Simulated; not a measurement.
# PbS2: how the settings move a single-point run

Question: which choices in the input matter for PbS2? The cell is built on a prototype (3R-MoS2 type) and needn't be the phase found in nature.

Program: an electronic-structure code. Level of theory: reference: DFT, HSE06, plane waves, PAW. These are calculated values, not measurements.

8 further runs of the same task are left out: 1 for a known fault of the program, 7 that didn't finish.

## 1. The starting structure

The structure is trigonal, space group R3m (No. 160). Conventional cell: a = 3.831 Å, b = 3.831 Å, c = 16.217 Å, α = 90.00°, β = 90.00°, γ = 120.00°. Pb (site symmetry 3m) has 6 S at 2.76 to 2.80 Å as nearest neighbours. S (site symmetry 3m) is surrounded by 3 Pb at 2.80 Å. Around S (site symmetry 3m) lie 3 Pb at 2.76 Å.

As a file:

```cif
data_structure
_symmetry_space_group_name_H-M 'R3m:H'
_symmetry_Int_Tables_number 160
_cell_length_a 3.8312
_cell_length_b 3.8312
_cell_length_c 16.2170
_cell_angle_alpha 90.000
_cell_angle_beta 90.000
_cell_angle_gamma 120.000
_cell_volume 206.15
loop_
_atom_site_label
_atom_site_type_symbol
_atom_site_symmetry_multiplicity
_atom_site_Wyckoff_symbol
_atom_site_fract_x
_atom_site_fract_y
_atom_site_fract_z
_atom_site_occupancy
Pb1 Pb 3 a 0.00000 0.00000 0.00124 1
S1 S 3 a 0.33333 0.66667 0.22886 1
S2 S 3 a 0.66667 0.33333 0.10323 1
```

## 2. Reference

Contents of input.yaml:

```yaml
crystal:
  lattice:
    - [1.9156248489, 1.1059865221, 5.4056713763]
    - [-1.9156248489, 1.1059865221, 5.4056713763]
    - [0.0, -2.2119730443, 5.4056713763]
  atoms:
    - { symbol: Pb, position: [-0.0012367131, -0.0012367131, -0.0012367131] }
    - { symbol: S, position: [0.4378043362, 0.4378043362, 0.4378043362] }
    - { symbol: S, position: [0.2300990436, 0.2300990436, 0.2300990436] }
kpoints:
  mp_grid: { grid: [4, 4, 4] }
hamiltonian:
  xc: hse06
scf:
  occupations: { method: fermi_dirac, width: 0.02 }
  n_extra_bands: 4
output:
  forces: true
  stress: true
  eigenvalues: true
```

Launch:

```sh
dft run input.yaml --threads 4 --pin off --max-ram 3686MiB --backend cpu --events-out ev --progress --plain --runs-dir out
```

The program printed (excerpt; [...] marks lines left out):

```text
Warning: output.stress: scf.convergence.dr2_threshold = 1e-7 eV (the SCF's general default) is looser than the 3e-10 eV advised for a printed stress (1e-10 eV for each atom of the cell: 3). What an SCF threshold leaves in a stress goes as its square root, and in the free energy as the [...]
Warning: output.stress: scf.exx.energy_threshold = 1e-6 eV is looser than the 3e-8 eV advised for a stress under a hybrid functional (1e-8 eV for each atom of the cell: 3). Every SCF of the exchange loop can meet its threshold on dr2 while the loop round them stops early: no threshold on [...]
Warning: RAYON_NUM_THREADS=4 ignored (pool sized by the plan → 4); use --threads N
[...]
scf.n_extra_bands = 4 over 13 filled bands (N_el = 26.0): the run solves 17 bands
[...]
Pseudopotentials: kind: paw
Pseudopotential: Pb, paw, valence charge 14, recommended cutoff 420 eV (normal), Pb.paw
Pseudopotential: S, paw, valence charge 6, recommended cutoff 420 eV (normal), S.paw
Functional definition: HSE06
[...]
Crystal: 3 atoms, lattice volume = 68.717 Å³
Basis set: ecut = 420 eV, 1369 PW (Γ), FFT grids on a1−a3, a2−a3, a3, exchange–correlation on 54×54×80 points (8 copies of the dense FFT grid, shifted against one another)
Bands: 17, of which v1, the nominal top of the filled ones, is band 13 counted from 1 (12 counted from 0)
Symmetry: 6 space group operations
Space group: R3m (ITA 160), of the structure as read, at distance tolerance 4.1e-5 Å
k-points: 13 of 64 (time reversal used)
[...]
SCF iter   1: F=—  HF=-13709.964501 eV  |F-HF|=—  |Δ(HF+E_count)|=         —  Δρ=3.08e-3  dr2=5.43e-3  ethr=1.77e-3  ⟨swp⟩=7.4  Hψ=982  notcnv=0
[...]
Frozen-core exchange: fock
[...]
SCF 2 stopped early in 7 iterations: F = -13714.160090 eV  dr2 = 9.60e-7
[...]
hybrid outer 1: dexx = +7.639e-3 eV, tail = 9.02e-6 eV
[...]
Frozen-core exchange: fock
[...]
SCF iter   5: F=-13714.160064 eV  HF=-13714.160064 eV  |F-HF|=1.76e-10  |Δ(HF+E_count)|=   8.95e-9  Δρ=7.36e-7  dr2=3.71e-10  ethr=1.00e-12  ⟨swp⟩=5.0  Hψ=703  notcnv=0
[...]
hybrid outer 2: dexx = +2.353e-7 eV, tail = 3.55e-9 eV, Δε = 2.29e-3 eV (about 4.95e-5 eV left of the loop's levels), ΔF = 2.60e-3 eV/Å (tail 2.49e-4)
hybrid SCF converged: 2 outer / 12 inner (+8 warm-up), last move |dexx| = 2.35e-7 eV, tail = 3.55e-9 eV
Stability not checked: this state was not tested for a lower state beside it, because the functional holds exact exchange (a hybrid, or Hartree-Fock), whose exchange loop this test does not read (fock_operator; see scf.lower_state_search)
Free energy (F): -13714.160064 eV
Frozen-core exchange: fock
[...]
E sigma→0 (E₀):  -13714.159171 eV
Entropy (-TS):   -0.001786 eV (-0.595 meV/atom)
Fermi energy:    7.647981 eV
[...]
--- Forces (eV/Å), atoms counted from 1 ---
  atom   1  Pb     0.00000000    -0.00000000     0.09259022
  atom   2  S      0.00000000     0.00000000    -0.20746151
  atom   3  S      0.00000000    -0.00000000     0.11487440
[...]
--- Stress (GPa, compression-positive) ---
        0.732803       0.000000       0.000000
        0.000000       0.732803       0.000000
        0.000000       0.000000      -2.545962
  P = ⅓ Tr σ = -0.3601 GPa (-3.601 kbar)
--- Band table (eV; the first three rows and the last of 13) ---
  k-point 0: bands = ["-10.9166", "-10.9166", "-10.8420", "-10.8175", "-10.8175", "-8.2351", "-5.3642", "-0.9454", "5.9404", "5.9404", "6.3267", "6.3267", "6.5630", "6.9933", "12.9809", "13.0388", "13.0388"]
[...]
```

It took 14 s on 4 threads of an Arm CPU, shared host; peak memory 1 GiB.

## 3. Variant: exchange pbe, correlation pbe, coeff 0.1, omega 0.2078

Changes to input.yaml since step 2:

```diff
@@ -12,3 +12,6 @@
 hamiltonian:
-  xc: hse06
+  xc:
+    exchange: pbe
+    correlation: pbe
+    exx: { coeff: 0.1, omega: 0.2078 }
 scf:
```

Launch:

```sh
dft run input.yaml --threads 4 --pin off --max-ram 3686MiB --backend cpu --events-out ev --progress --plain --runs-dir out
```

The program printed (excerpt; [...] marks lines left out):

```text
Warning: output.stress: scf.convergence.dr2_threshold = 1e-7 eV (the SCF's general default) is looser than the 3e-10 eV advised for a printed stress (1e-10 eV for each atom of the cell: 3). What an SCF threshold leaves in a stress goes as its square root, and in the free energy as the [...]
Warning: output.stress: scf.exx.energy_threshold = 1e-6 eV is looser than the 3e-8 eV advised for a stress under a hybrid functional (1e-8 eV for each atom of the cell: 3). Every SCF of the exchange loop can meet its threshold on dr2 while the loop round them stops early: no threshold on [...]
Warning: RAYON_NUM_THREADS=4 ignored (pool sized by the plan → 4); use --threads N
[...]
scf.n_extra_bands = 4 over 13 filled bands (N_el = 26.0): the run solves 17 bands
[...]
Pseudopotentials: kind: paw
Pseudopotential: Pb, paw, valence charge 14, recommended cutoff 420 eV (normal), Pb.paw
Pseudopotential: S, paw, valence charge 6, recommended cutoff 420 eV (normal), S.paw
Functional definition: unnamed
[...]
Crystal: 3 atoms, lattice volume = 68.717 Å³
[...]
hybrid outer 2: dexx = +1.371e-9 eV, tail = 1.85e-10 eV, Δε = 3.49e-4 eV (about 1.02e-5 eV left of the loop's levels), ΔF = 4.04e-4 eV/Å (tail 1.10e-4)
hybrid SCF converged: 2 outer / 12 inner (+7 warm-up), last move |dexx| = 1.37e-9 eV, tail = 1.85e-10 eV
Stability not checked: this state was not tested for a lower state beside it, because the functional holds exact exchange (a hybrid, or Hartree-Fock), whose exchange loop this test does not read (fock_operator; see scf.lower_state_search)
Free energy (F): -13711.626304 eV
Frozen-core exchange: fock
[...]
E sigma→0 (E₀):  -13711.625394 eV
Entropy (-TS):   -0.001819 eV (-0.606 meV/atom)
Fermi energy:    7.728152 eV
[...]
--- Forces (eV/Å), atoms counted from 1 ---
  atom   1  Pb     0.00000000    -0.00000000     0.10694214
  atom   2  S      0.00000000     0.00000000    -0.01464066
  atom   3  S      0.00000000     0.00000000    -0.09230152
[...]
--- Stress (GPa, compression-positive) ---
        2.530229       0.000000       0.000000
        0.000000       2.530229       0.000000
        0.000000       0.000000      -0.679313
  P = ⅓ Tr σ = 1.4604 GPa (14.604 kbar)
--- Band table (eV; the first three rows and the last of 13) ---
  k-point 0: bands = ["-9.6287", "-9.6287", "-9.5618", "-9.5246", "-9.5246", "-7.0619", "-4.3359", "-0.2860", "6.3214", "6.3214", "6.6579", "6.6844", "6.6844", "7.1608", "12.6994", "12.7982", "12.7982"]
[...]
```

Run time: 14 s. Hardware: 4 threads of an Arm CPU, shared host; peak memory 1 GiB.

After a change of functional the difference of the totals has no physical meaning; the pressure goes from -0.4 to 1.5 GPa and the largest force goes from 0.21 to 0.11 eV/Å. At this fixed cell a higher pressure means that this functional prefers a larger volume than the reference.

## 4. Changed: exchange pbe, correlation pbe, coeff 0.75, omega 0.5

Changes to input.yaml since step 2:

```diff
@@ -12,3 +12,3 @@
 hamiltonian:
-  xc: hse06
+  xc: { exchange: pbe, correlation: pbe, exx: { coeff: 0.75, omega: 0.5 } }
 scf:
```

Launch:

```sh
dft run input.yaml --threads 4 --pin off --max-ram 3686MiB --backend cpu --events-out ev --progress --plain --runs-dir out
```

The program printed (excerpt; [...] marks lines left out):

```text
Warning: output.stress: scf.convergence.dr2_threshold = 1e-7 eV (the SCF's general default) is looser than the 3e-10 eV advised for a printed stress (1e-10 eV for each atom of the cell: 3). What an SCF threshold leaves in a stress goes as its square root, and in the free energy as the [...]
Warning: output.stress: scf.exx.energy_threshold = 1e-6 eV is looser than the 3e-8 eV advised for a stress under a hybrid functional (1e-8 eV for each atom of the cell: 3). Every SCF of the exchange loop can meet its threshold on dr2 while the loop round them stops early: no threshold on [...]
Warning: RAYON_NUM_THREADS=4 ignored (pool sized by the plan → 4); use --threads N
[...]
scf.n_extra_bands = 4 over 13 filled bands (N_el = 26.0): the run solves 17 bands
[...]
Pseudopotentials: kind: paw
Pseudopotential: Pb, paw, valence charge 14, recommended cutoff 420 eV (normal), Pb.paw
Pseudopotential: S, paw, valence charge 6, recommended cutoff 420 eV (normal), S.paw
Functional definition: unnamed
[...]
Crystal: 3 atoms, lattice volume = 68.717 Å³
[...]
hybrid outer 3: dexx = +5.643e-8 eV, tail = 9.42e-10 eV, Δε = 2.18e-4 eV (about 2.31e-5 eV left of the loop's levels), ΔF = 5.88e-4 eV/Å (tail 1.73e-4)
hybrid SCF converged: 3 outer / 23 inner (+8 warm-up), last move |dexx| = 5.64e-8 eV, tail = 9.42e-10 eV
Stability not checked: this state was not tested for a lower state beside it, because the functional holds exact exchange (a hybrid, or Hartree-Fock), whose exchange loop this test does not read (fock_operator; see scf.lower_state_search)
Free energy (F): -13722.814583 eV
Frozen-core exchange: fock
[...]
E sigma→0 (E₀):  -13722.812164 eV
Entropy (-TS):   -0.004838 eV (-1.613 meV/atom)
Fermi energy:    7.515254 eV
[...]
--- Forces (eV/Å), atoms counted from 1 ---
  atom   1  Pb     0.00000000    -0.00000000     0.05125514
  atom   2  S      0.00000000     0.00000000    -0.56881746
  atom   3  S      0.00000000    -0.00000000     0.51762134
[...]
--- Stress (GPa, compression-positive) ---
       -2.111325       0.000000       0.000000
        0.000000      -2.111325       0.000000
        0.000000       0.000000      -5.602703
  P = ⅓ Tr σ = -3.2751 GPa (-32.751 kbar)
--- Band table (eV; the first three rows and the last of 13) ---
  k-point 0: bands = ["-13.5538", "-13.5538", "-13.4779", "-13.4779", "-13.4595", "-10.1504", "-7.0523", "-1.5408", "5.5974", "5.5974", "5.9723", "5.9723", "6.4981", "6.7717", "13.1658", "13.1658", "13.1764"]
[...]
```

Run time: 19 s. Hardware: 4 threads of an Arm CPU, shared host; peak memory 1.1 GiB.

Total energies don't compare across a change of functional; the pressure goes from -0.4 to -3.3 GPa and the largest force goes from 0.21 to 0.57 eV/Å. At this fixed cell a lower pressure means that this functional prefers a smaller volume than the reference.

[end of part 1 of 2]
